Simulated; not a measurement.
# DyTe2As3: a trial structure relaxed, part 4 of 4

Aim: relax a trial structure of DyTe2As3 and see where it ends.

DFT PBE, scalar-relativistic, plane waves, PAW; 4f electrons in the core of a trivalent norm-conserving potential. Earlier steps stand in the parts before.

### 6 The same system, input altered

input.yaml reads:

```yaml
crystal:
  lattice:
    - [2.9921793618, 1.72753556, 5.0223749654]
    - [-2.9921793618, 1.72753556, 5.0223749654]
    - [0.0, -3.45507112, 5.0223749654]
  atoms:
    - { symbol: Dy, position: [0.0, 0.0, 0.0] }
    - { symbol: Te, position: [0.6787553698, 0.6787553698, 0.6787553698] }
    - { symbol: Te, position: [0.3212446302, 0.3212446302, 0.3212446302] }
    - { symbol: As, position: [0.0, 0.5, 0.0] }
    - { symbol: As, position: [0.5, 0.0, 0.0] }
    - { symbol: As, position: [0.0, 0.0, 0.5] }
basis:
  ecutwfc: 630
kpoints:
  mp_grid: { grid: [1, 1, 1] }
hamiltonian:
  xc: pbe
  pseudopotentials:
    kind: paw
    paw: { Dy: "pseudopotentials/pbe/nc/lanthanide_3plus/Dy.nc.paw" }
scf:
  occupations: { method: gaussian, width: 0.1 }
  max_iter: 50
output:
  forces: true
  eigenvalues: true
  stress: true
```

Launch:

```sh
$ dft run input.yaml --threads 1 --pin off --max-ram 2560MiB --backend cpu --events-out ev --progress --plain --runs-dir out
```

The log of the run, shortened:

```text
Warning: RAYON_NUM_THREADS=1 ignored (pool sized by the plan → 1); use --threads N
Dy: read from a norm-conserving record beside PAW files; such a site has no one-centre terms, and under a hybrid no exact exchange with its core (scaled_semilocal), whatever hamiltonian.pseudopotentials.frozen_core_exchange says
[...]
Pseudopotentials: kind: paw
Pseudopotential: Dy, nc, valence charge 11, recommended cutoff 625.861884 eV (normal), <dir>
[...]
  atom   2  Te    -0.00000000     0.00000000    -1.30076910
  atom   3  Te     0.00000000    -0.00000000     1.30076910
  atom   4  As    -0.00000000    -0.00000000     0.00000000
  atom   5  As     0.00000000     0.00000000    -0.00000000
  atom   6  As     0.00000000    -0.00000000     0.00000000
[...]
--- Stress (GPa, compression-positive) ---
      -11.813775       0.000000      -0.000000
        0.000000     -11.813775      -0.000000
       -0.000000      -0.000000       4.076241
  P = ⅓ Tr σ = -6.5171 GPa (-65.171 kbar)
--- Band table (eV) ---
[...]
```

Run time: 2.6 s. Hardware: 1 thread of Arm Neoverse V2, shared host; peak memory 0.37 GiB.

### 7 Can this result be trusted?

This run ends as converged, with warnings (mixed paw set). Convergence says nothing about whether the input makes sense.

The suspect setting: kpoints.mp_grid.grid is [1, 1, 1]. Band dispersion is ignored when only one k-point is used.

To undo it: set kpoints.mp_grid.grid to [12, 12, 12].

```csv
run,ending,energy change,pressure (GPa),gap (eV),force (eV/Å),cycles,time
step 5,converged,0,0.0,0.00,0.00,-,13 min
altered,converged,-470.2 meV/atom,-6.5,0.08,1.30,15,2.6 s
```

Changing the k-point mesh moves the energy by -470.2 meV/atom, and the pressure goes from 0.0 to -6.5 GPa, the mesh shows a spacing of 0.08 eV at the Fermi level, which on a coarse mesh need not be a gap and the largest force goes from 0.00 to 1.30 eV/Å. Sampling errors of the energy have no fixed sign. A gap read on a mesh depends on which points the mesh holds, and a coarse mesh shifts the density too.

### 8 What came out

The summary covers parts 1 to 4. Changes of volume or cell count from the first structure of part 1.

| quantity | value |
| --- | --- |
| symmetry at the end (tolerance 0.05 Å) | space group R-3m (No. 166) |
| conventional cell | a = 5.984 Å, b = 5.984 Å, c = 15.067 Å, α = 90.00°, β = 90.00°, γ = 120.00° |
| volume | 25.96 Å³/atom |
| energy over the elements | -0.24 eV/atom |
| gap on the mesh | none (metal) |

What this shows: The space group R-3m (No. 166) is kept, and the volume per atom shrinks by 8.2 % from the first guess. It lies below the elements, which doesn't yet make it stable: competing phases were not computed in this session. No finished test with a distortion of lower symmetry is shown, so the end may be a saddle point. Spin-orbit coupling is left out for Dy, Te. The lanthanide's 4f electrons sit in the core of its potential, so it is trivalent by construction and shows no f bands or moments.
